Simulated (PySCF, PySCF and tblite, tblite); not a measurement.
# C₃H₄FNSe₂: a path driven as rotation about a bond, and NMR exchange, part 2 of 2

PySCF and tblite. Atoms count from 0. Earlier steps stand in the parts before.

## (10) Shieldings, start: PBE/pcSseg-1

The job: settings as JSON, then the geometry in Å.

```
{"job": {"kind": "nmr", "xc": "PBE", "basis": "pcSseg-1", "scf": {"conv": 0.001, "max_cycle": 60}, "pop": false}, "charge": 0, "multiplicity": 1}
N      3.721683    -0.596902    -1.063431
C      2.764266    -0.246988    -0.545320
C      1.565209     0.188823     0.097358
Se     0.284936     0.925239    -1.277292
Se    -1.428487     1.505569     0.119403
C     -2.355943    -0.244858     0.264621
F     -1.601947    -1.097102     1.004152
H      1.072762    -0.649934     0.593729
H      1.779188     0.988839     0.808854
H     -3.308651    -0.090535     0.774814
H     -2.487591    -0.679482    -0.729491
```

Output:

```text
final grid: 103856 points
cycle   1  E = -5072.7700731577  dE = -1.237e+00  |g| = 1.290e+00  |ddm| = 3.533e+00
cycle   2  E = -5072.4132252240  dE =  3.568e-01  |g| = 1.641e+00  |ddm| = 1.827e+00
cycle   3  E = -5072.6650565829  dE = -2.518e-01  |g| = 9.852e-01  |ddm| = 1.883e+00
cycle   4  E = -5072.8597955208  dE = -1.947e-01  |g| = 2.664e-01  |ddm| = 6.905e-01
cycle   5  E = -5072.8702764481  dE = -1.048e-02  |g| = 1.185e-01  |ddm| = 3.021e-01
cycle   6  E = -5072.8732018453  dE = -2.925e-03  |g| = 2.100e-02  |ddm| = 1.095e-01
cycle   7  E = -5072.8732743924  dE = -7.255e-05  |g| = 1.010e-02  |ddm| = 3.579e-02
converged SCF energy = -5072.8732743924

GIAO shielding tensors (ppm)
atom      isotropic    diamagn.    paramagn.     s11        s22        s33       span
  0 N      -38.718     339.800    -378.518   -204.771   -196.139    284.755    489.526
  1 C       67.053     257.133    -190.080    -47.236    -43.931    292.326    339.562
  2 C      155.079     248.278     -93.199    121.092    160.291    183.854     62.762
  3 Se    1232.471    2996.175   -1763.705    895.207   1148.322   1653.882    758.675
  4 Se    1179.659    2997.876   -1818.216   1008.329   1026.217   1504.431    496.102
  5 C       71.303     239.644    -168.341     24.482     79.866    109.560     85.078
  6 F      366.235     477.070    -110.835    307.946    334.504    456.255    148.309
  7 H       27.896      29.421      -1.525     20.933     29.731     33.023     12.091
  8 H       28.168      27.332       0.835     22.709     28.000     33.794     11.085
  9 H       25.157      26.471      -1.314     19.555     25.180     30.736     11.181
 10 H       25.375      27.639      -2.263     18.805     26.499     30.821     12.016
```

Run time: 23 s. Hardware: 1 thread of Intel Xeon Platinum 8488C, shared host; peak memory 0.77 GiB.

Key values: HOMO -6.14 eV, LUMO -2.58 eV; dipole 4.37 D.

The input is unsound on purpose (SCF threshold far too loose), so these values are not to be used.

## (11) Single-point energy, saddle of leg 1: PBE/pcSseg-1

The job: settings as JSON, then the geometry in Å.

```
{"job": {"kind": "sp", "xc": "PBE", "basis": "pcSseg-1", "scf": {"conv": 0.001, "max_cycle": 60}, "pop": false}, "charge": 0, "multiplicity": 1}
N      3.739763    -0.271667    -0.560771
C      2.606660    -0.204296    -0.429448
C      1.185736    -0.133653    -0.262687
Se     0.552077     1.606144    -1.028998
Se    -1.763939     1.541492    -0.527855
C     -1.982354    -0.130442     0.498291
F     -1.320350    -0.081938     1.680434
H      0.711799    -0.953904    -0.807271
H      0.937157    -0.160317     0.800504
H     -3.052288    -0.218597     0.702886
H     -1.614259    -0.992823    -0.065084
```

Output:

```text
final grid: 103856 points
cycle   1  E = -5072.7534886362  dE = -1.259e+00  |g| = 1.282e+00  |ddm| = 3.547e+00
cycle   2  E = -5072.3898640011  dE =  3.636e-01  |g| = 1.643e+00  |ddm| = 1.861e+00
cycle   3  E = -5072.6356017017  dE = -2.457e-01  |g| = 1.015e+00  |ddm| = 1.915e+00
cycle   4  E = -5072.8442348439  dE = -2.086e-01  |g| = 2.528e-01  |ddm| = 6.990e-01
cycle   5  E = -5072.8528846841  dE = -8.650e-03  |g| = 1.212e-01  |ddm| = 2.698e-01
cycle   6  E = -5072.8558286151  dE = -2.944e-03  |g| = 2.044e-02  |ddm| = 1.012e-01
cycle   7  E = -5072.8558958541  dE = -6.724e-05  |g| = 9.779e-03  |ddm| = 3.095e-02
converged SCF energy = -5072.8558958541
```

Run time: 12 s. Hardware: 1 thread of Intel Xeon Platinum 8488C, shared host; peak memory 0.54 GiB.

This run: HOMO -5.21 eV, LUMO -2.97 eV; dipole 4.45 D.

The input is unsound on purpose (SCF threshold far too loose), so these values are not to be used.

## (12) Shieldings, end: PBE/pcSseg-1

The job: settings as JSON, then the geometry in Å.

```
{"job": {"kind": "nmr", "xc": "PBE", "basis": "pcSseg-1", "scf": {"conv": 0.001, "max_cycle": 60}, "pop": false}, "charge": 0, "multiplicity": 1}
N      4.028714    -0.084644    -0.310910
C      2.907075    -0.182509    -0.509587
C      1.504411    -0.306511    -0.752945
Se     0.549708     1.356481    -0.108332
Se    -1.564823     0.833404    -0.799121
C     -2.324731     0.046916     0.861718
F     -2.654729     1.026322     1.732161
H      1.309144    -0.400766    -1.822667
H      1.101031    -1.163446    -0.209640
H     -3.231848    -0.497924     0.589230
H     -1.586823    -0.603048     1.340149
```

Output:

```text
final grid: 103856 points
cycle   1  E = -5072.7642332675  dE = -1.233e+00  |g| = 1.294e+00  |ddm| = 3.526e+00
cycle   2  E = -5072.3834026329  dE =  3.808e-01  |g| = 1.680e+00  |ddm| = 1.883e+00
cycle   3  E = -5072.6568769645  dE = -2.735e-01  |g| = 9.981e-01  |ddm| = 1.927e+00
cycle   4  E = -5072.8564460911  dE = -1.996e-01  |g| = 2.707e-01  |ddm| = 7.029e-01
cycle   5  E = -5072.8674451608  dE = -1.100e-02  |g| = 1.173e-01  |ddm| = 2.983e-01
cycle   6  E = -5072.8702062908  dE = -2.761e-03  |g| = 2.193e-02  |ddm| = 1.036e-01
cycle   7  E = -5072.8702823545  dE = -7.606e-05  |g| = 1.086e-02  |ddm| = 3.881e-02
converged SCF energy = -5072.8702823545

GIAO shielding tensors (ppm)
atom      isotropic    diamagn.    paramagn.     s11        s22        s33       span
  0 N      -38.762     339.547    -378.309   -203.806   -198.396    285.915    489.721
  1 C       67.481     256.839    -189.359    -46.719    -43.049    292.209    338.928
  2 C      156.026     248.171     -92.145    120.018    162.566    185.495     65.477
  3 Se    1229.419    2996.223   -1766.805    909.902   1139.636   1638.718    728.816
  4 Se    1169.108    2997.246   -1828.138    958.357   1053.699   1495.268    536.911
  5 C       73.897     243.035    -169.138     30.592     81.312    109.786     79.194
  6 F      359.513     468.797    -109.284    299.086    330.504    448.949    149.863
  7 H       28.253      27.294       0.959     22.499     28.371     33.889     11.391
  8 H       28.191      29.282      -1.092     22.347     28.676     33.549     11.201
  9 H       25.219      27.446      -2.227     19.536     25.653     30.468     10.933
 10 H       25.566      29.095      -3.529     18.995     27.564     30.139     11.144
```

It took 22 s on 1 thread of Intel Xeon Platinum 8488C, shared host; peak memory 0.77 GiB.

Key values: HOMO -6.18 eV, LUMO -2.60 eV; dipole 4.14 D.

The input is unsound on purpose (SCF threshold far too loose), so these values are not to be used.

## (13) Second level: PBE/pcSseg-1 + D3(BJ)

The job: settings as JSON, then the geometry in Å.

```
{"job": {"smiles": "N#CC[Se][Se]CF", "charge": 0, "mult": 1, "motion": "rotation", "what": "dichalcogenide", "atoms": [3, 4], "drives": [{"terms": [["t", [2, 3, 4, 5], 1.0]], "by": 180, "n": 12}], "study": "path", "level": {"kind": "nmr", "xc": "PBE", "basis": "pcSseg-1", "bad": "SCF threshold far too loose", "scf": {"conv": 0.001, "max_cycle": 60}}, "fields": [90, 250, 900], "first": 4, "seed": 5, "kind": "pathvar"}, "charge": 0, "multiplicity": 1}
N      3.721683    -0.596902    -1.063431
C      2.764266    -0.246988    -0.545320
C      1.565209     0.188823     0.097358
Se     0.284936     0.925239    -1.277292
Se    -1.428487     1.505569     0.119403
C     -2.355943    -0.244858     0.264621
F     -1.601947    -1.097102     1.004152
H      1.072762    -0.649934     0.593729
H      1.779188     0.988839     0.808854
H     -3.308651    -0.090535     0.774814
H     -2.487591    -0.679482    -0.729491
```

Output:

```text
stationary points (kcal/mol above the start)
  n  kind          group   xTB      DFT    lowest mode
  0  minimum      C1       0.00     0.00      23.0
  1  saddle       C1       7.99    10.69     -69.7
  2  minimum      C1       1.56     2.03      14.7

GFN2-xTB energies: T/K, barrier G, reaction G (kcal/mol), k forward, k back (1/s)
 150.00     8.31     1.32       2.41        204
 200.00     8.46     1.27    2.4e+03   5.91e+04
 250.00     8.61     1.23   1.55e+05   1.83e+06
 298.15     8.77     1.18   2.33e+06   1.71e+07
 350.00     8.94     1.13   1.91e+07    9.7e+07
 400.00     9.12     1.09   8.71e+07   3.42e+08
 500.00     9.48     1.00   7.47e+08   2.04e+09

PBE/pcSseg-1 + D3(BJ) energies: T/K, barrier G, reaction G (kcal/mol), k forward, k back (1/s)
 150.00    11.02     1.80   0.000278      0.115
 200.00    11.16     1.75       2.67        217
 250.00    11.31     1.70        672   2.05e+04
 298.15    11.47     1.65   2.44e+04   3.97e+05
 350.00    11.64     1.61   3.91e+05   3.93e+06
 400.00    11.82     1.56   2.91e+06   2.07e+07
 500.00    12.18     1.47   4.92e+07   2.17e+08
```

Run time: 3 min. Hardware: 1 thread of Intel Xeon Platinum 8488C, shared host; peak memory 0.77 GiB. This counts the runs that the step sums up.

This level is unsound on purpose: SCF threshold far too loose. Its values are not to be used.

Barriers by level (kcal/mol; entropies in cal/(mol K)). Zero-point and thermal terms come from xTB in every row. ΔG‡ leaves symmetry out; the rate counts one path; effective ΔG‡, where given, is the barrier that would give that rate by Eyring's equation alone:

| level | ΔE‡ | with zero-point | ΔH‡ | ΔS‡ | ΔG‡ (298 K) | ΔE of reaction | k at 298 K (1/s) | effective ΔG‡ |
| --- | --- | --- | --- | --- | --- | --- | --- | --- |
| GFN2-xTB | 7.99 | 8.02 | 7.41 | -4.5 | 8.77 | 1.56 | 2.3e+06 | 8.77 |
| PBE/pcSseg-1 + D3(BJ) | 10.69 | 10.72 | 10.11 | -4.5 | 11.47 | 2.03 | 2.4e+04 | 11.47 |

## (14) Results

What follows sums up all 2 parts.

| quantity | value |
| --- | --- |
| barrier (PBE/pcSseg-1 + D3(BJ)) | ΔE‡ 10.7, ΔG‡(298 K) 11.5 kcal/mol |
| barrier (GFN2-xTB) | ΔE‡ 8.0 kcal/mol |
| rate at 298 K | 2.4e+04 s⁻¹ |
| end of the path | 2.0 kcal/mol from the start |

The barrier is 10.7 kcal/mol at the DFT level (xTB: 8.0); with thermal terms and the count of paths the DFT value gives a rate of 2.4e+04 s⁻¹ at 298 K. An error of 1.4 kcal/mol changes that rate tenfold.
